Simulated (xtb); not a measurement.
# One shape, several levels: SiP2H5F (SMILES F[SiH](P)P)

We compute a comparison of 3 runs (GFN2-xTB, GFN0-xTB, GFN1-xTB) of SiP2H5F. 

The calculation is run with xtb 6.7.1.

6 further runs of the same task are left out: 6 set aside as unsound or not needed.

## Step 1: The system as given

The species is SiP2H5F (9 atoms), meant as a singlet with charge 0. SMILES: `F[SiH](P)P`. The P3–H6 distance was set to 2.498 Å, away from the relaxed value. At this shape a bond of the SMILES string is far longer than usual.

Bond lengths: F1–Si2 1.621 Å, Si2–P3 2.259 Å, Si2–P4 2.247 Å, Si2–H5 1.459 Å, P3–H7 1.385 Å, P4–H8 1.384 Å, P4–H9 1.387 Å. Angles: F1–Si2–P3 110.1°, F1–Si2–P4 104.8°, P3–Si2–P4 117.5°, F1–Si2–H5 102.2°, P3–Si2–H5 109.6°, P4–Si2–H5 111.4°, Si2–P3–H7 93.6°, Si2–P4–H8 93.7°, Si2–P4–H9 95.9°, H8–P4–H9 92.4°.

## Step 2: Energy and gradient at GFN2-xTB (run 1)

File start.xyz:

```xyz
9

F     -0.28629    -0.08321    -2.24569
Si     0.33752    -1.15544    -1.20183
P      2.27407    -0.36940    -0.34367
P     -1.33130    -1.59580     0.23697
H      0.61329    -2.29902    -2.06435
H      1.20756     1.55758     0.83459
H      2.55990     0.39686    -1.46127
H     -0.64553    -2.62595     0.85759
H     -0.93721    -0.67706     1.19831
```

Command:

```
$ xtb --gfn2 --json --grad -u 0 -- start.xyz | tee xtb.out
```

Log:

```text
* xtb version 6.7.1
[...]
          :  # basis functions                  39          :
[...]
          :  # electrons                        26          :
[...]
          :  Hamiltonian                  GFN2-xTB          :
[...]
          :  net charge                          0          :
          :  unpaired electrons                  0          :
[...]
   *** convergence criteria satisfied after 15 iterations ***
[...]
         ::                     SUMMARY                     ::
         :::::::::::::::::::::::::::::::::::::::::::::::::::::
         :: total energy             -14.000426269446 Eh    ::
         :: gradient norm              0.057127370094 Eh/a0 ::
         :: HOMO-LUMO gap              1.419765476007 eV    ::
         ::.................................................::
         :: SCC energy               -14.063201893672 Eh    ::
         :: -> isotropic ES            0.029003235726 Eh    ::
         :: -> anisotropic ES         -0.002764573284 Eh    ::
         :: -> anisotropic XC          0.003286727838 Eh    ::
         :: -> dispersion             -0.007182678335 Eh    ::
         :: repulsion energy           0.062775624226 Eh    ::
         :: add. restraining           0.000000000000 Eh    ::
         :: total charge              -0.000000000000 e     ::
         :::::::::::::::::::::::::::::::::::::::::::::::::::::
[...]
        13        2.0000           -0.3880439             -10.5592 (HOMO)
        14                         -0.3358685              -9.1394 (LUMO)
[...]
     #   Z          covCN         q      C6AA      α(0)
     1   9 F        0.705    -0.272    12.015     4.093
     2  14 Si       3.478     0.521   100.998    19.501
     3  15 P        1.904     0.003   179.269    25.294
     4  15 P        2.882    -0.203   169.709    23.409
     5   1 H        0.920    -0.042     3.901     3.089
     6   1 H        0.000    -0.128    16.555     7.440
     7   1 H        0.977     0.053     2.281     2.360
     8   1 H        0.977     0.017     2.774     2.603
     9   1 H        0.977     0.052     2.293     2.366
[...]
molecular dipole:
                 x           y           z       tot (Debye)
 q only:        0.805      -0.788      -0.162
   full:        0.687      -0.687      -0.091       2.480
molecular quadrupole (traceless):
[...]
          | TOTAL ENERGY              -14.000426269446 Eh   |
          | GRADIENT NORM               0.057127370094 Eh/α |
          | HOMO-LUMO GAP               1.419765476007 eV   |
           -------------------------------------------------
[...]
```

Standard error:

```text
normal termination of xtb
```

Wall time 0.029 s (1 thread of Intel Xeon 6975P-C (Granite Rapids), shared host).

## Step 3: Energy and gradient at GFN0-xTB (run 2)

File input.xyz:

```xyz
9

F     -0.28629    -0.08321    -2.24569
Si     0.33752    -1.15544    -1.20183
P      2.27407    -0.36940    -0.34367
P     -1.33130    -1.59580     0.23697
H      0.61329    -2.29902    -2.06435
H      1.20756     1.55758     0.83459
H      2.55990     0.39686    -1.46127
H     -0.64553    -2.62595     0.85759
H     -0.93721    -0.67706     1.19831
```

Command:

```
$ xtb --grad --gfn0 --json -- input.xyz > run.log 2> xtb.err
```

Log:

```text
* xtb version 6.7.1
[...]
[WARNING] Please study the warnings concerning your input carefully
-1- prog_main_parseArguments: The use of '--gfn0' is discouraged, please use '--gfn 0' next time
########################################################################
[...]
          :  # basis functions                  44          :
[...]
          :  # electrons                        26          :
[...]
 Zeroth order Hamiltonian       ...        0 min,  0.000 sec ( 10.831%)
[...]
         ::                     SUMMARY                     ::
         :::::::::::::::::::::::::::::::::::::::::::::::::::::
         :: total energy             -13.249005806108 Eh    ::
         :: gradient norm              0.043703772520 Eh/a0 ::
         :: HOMO-LUMO gap              1.017612738561 eV    ::
         ::.................................................::
         :: H0 energy                -13.267832482131 Eh    ::
         :: repulsion energy           0.088704619838 Eh    ::
         :: electrostat energy        -0.067149249155 Eh    ::
         :: -> Gsolv                   0.000000000000 Eh    ::
         ::    -> Gsasa                0.000000000000 Eh    ::
         ::    -> Gshift               0.000000000000 Eh    ::
         :: dispersion energy         -0.002728694659 Eh    ::
         :: short-range corr.          0.000000000000 Eh    ::
         :: add. restraining           0.000000000000 Eh    ::
         :: total charge               0.000000000000 e     ::
         :::::::::::::::::::::::::::::::::::::::::::::::::::::
[...]
        13        2.0000           -0.3892810             -10.5929 (HOMO)
        14                         -0.3518844              -9.5753 (LUMO)
[...]
     #   Z          covCN         q      C6AA      α(0)
     1   9 F        0.705    -0.300    12.385     4.055
     2  14 Si       3.478     0.462   142.320    22.340
     3  15 P        1.904    -0.068   186.936    25.731
     4  15 P        2.882     0.040   162.204    22.828
     5   1 H        0.920    -0.096     5.430     3.644
     6   1 H        0.000    -0.022     8.664     5.382
     7   1 H        0.977     0.031     2.569     2.505
     8   1 H        0.977    -0.028     3.584     2.958
     9   1 H        0.977    -0.017     3.368     2.868
[...]
          | TOTAL ENERGY              -13.249005806108 Eh   |
          | GRADIENT NORM               0.043703772520 Eh/α |
          | HOMO-LUMO GAP               1.017612738561 eV   |
           -------------------------------------------------
[...]
```

Standard error:

```text
normal termination of xtb
```

Wall time 0.03 s (1 thread of Intel Xeon 6975P-C (Granite Rapids), shared host).

## Step 4: Energy and forces at GFN1-xTB (run 3)

File coord:

```
$coord angs
    -0.2862860    -0.0832130    -2.2456880  F
     0.3375240    -1.1554430    -1.2018280  Si
     2.2740740    -0.3694030    -0.3436680  P
    -1.3312960    -1.5958030     0.2369720  P
     0.6132940    -2.2990230    -2.0643480  H
     1.2075600     1.5575800     0.8345900  H
     2.5599040     0.3968570    -1.4612680  H
    -0.6455260    -2.6259530     0.8575920  H
    -0.9372060    -0.6770630     1.1983120  H
$end
```

Command:

```
$ xtb --gfn 1 --grad -- coord > out.txt
```

Log:

```text
* xtb version 6.7.1
[...]
          :  # basis functions                  44          :
[...]
          :  # electrons                        26          :
[...]
          :  Hamiltonian                  GFN1-xTB          :
[...]
          :  net charge                          0          :
          :  unpaired electrons                  0          :
[...]
   *** convergence criteria satisfied after 13 iterations ***
[...]
         ::                     SUMMARY                     ::
         :::::::::::::::::::::::::::::::::::::::::::::::::::::
         :: total energy             -14.944096397599 Eh    ::
         :: gradient norm              0.073503121607 Eh/a0 ::
         :: HOMO-LUMO gap              1.734675397519 eV    ::
         ::.................................................::
         :: SCC energy               -15.005825828341 Eh    ::
         :: -> electrostatic           0.015504753005 Eh    ::
         :: repulsion energy           0.065651170532 Eh    ::
         :: dispersion energy         -0.003921739790 Eh    ::
         :: halogen bond corr.         0.000000000000 Eh    ::
         :: add. restraining           0.000000000000 Eh    ::
         :: total charge               0.000000000000 e     ::
         :::::::::::::::::::::::::::::::::::::::::::::::::::::
[...]
        13        2.0000           -0.3910855             -10.6420 (HOMO)
        14                         -0.3273373              -8.9073 (LUMO)
[...]
     #   Z sym  total        # sym  WBO       # sym  WBO       # sym  WBO
 ---------------------------------------------------------------------------
     1   9 F    1.295 --     2 Si   1.238
     2  14 Si   4.669 --     1 F    1.238     4 P    1.129     3 P    1.111
                             5 H    0.908     6 H    0.122
     3  15 P    3.040 --     2 Si   1.111     7 H    0.948     6 H    0.842
     4  15 P    3.143 --     2 Si   1.129     8 H    0.941     9 H    0.937
     5   1 H    0.995 --     2 Si   0.908
     6   1 H    0.994 --     3 P    0.842     2 Si   0.122
     7   1 H    1.006 --     3 P    0.948
     8   1 H    1.003 --     4 P    0.941
     9   1 H    1.008 --     4 P    0.937
 ---------------------------------------------------------------------------
[...]
          | TOTAL ENERGY              -14.944096397599 Eh   |
          | GRADIENT NORM               0.073503121607 Eh/α |
          | HOMO-LUMO GAP               1.734675397519 eV   |
           -------------------------------------------------
[...]
```

Standard error:

```text
normal termination of xtb
```

It took 0.029 s on 1 thread of Intel Xeon 6975P-C (Granite Rapids), shared host.

## Step 5: Overview of the runs

| run | level | energy (Eh) | dipole moment (D) | HOMO energy (eV) | LUMO energy (eV) | wall time |
| --- | --- | --- | --- | --- | --- | --- |
| 1 | GFN2-xTB | -14.000426 | 2.48 | -10.56 | -9.14 | 0.029 s |
| 2 | GFN0-xTB | -13.249006 | 8.81 | -10.59 | -9.58 | 0.03 s |
| 3 | GFN1-xTB | -14.944096 | 2.40 | -10.64 | -8.91 | 0.029 s |

## Step 6: Results

| quantity | value |
| --- | --- |
| run 3: total energy | -14.94410 Eh |
| run 3: dipole moment | 2.40 D |
| run 3: HOMO energy | -10.64 eV |
| run 3: LUMO energy | -8.91 eV |
| run 3: HOMO–LUMO gap | 1.73 eV |
| run 3: dispersion energy | -10.30 kJ/mol |
| run 3: largest force on an atom | 2.718 eV/Å |

The dipole moment (its size) runs from 2.40 D (GFN1-xTB) to 8.81 D (GFN0-xTB). The HOMO–LUMO gap runs from 1.02 eV (GFN0-xTB) to 1.73 eV (GFN1-xTB). Force-field and semi-empirical energies have zeros of their own, so their totals don't compare. All runs together took 0.088 s, the longest 0.03 s.
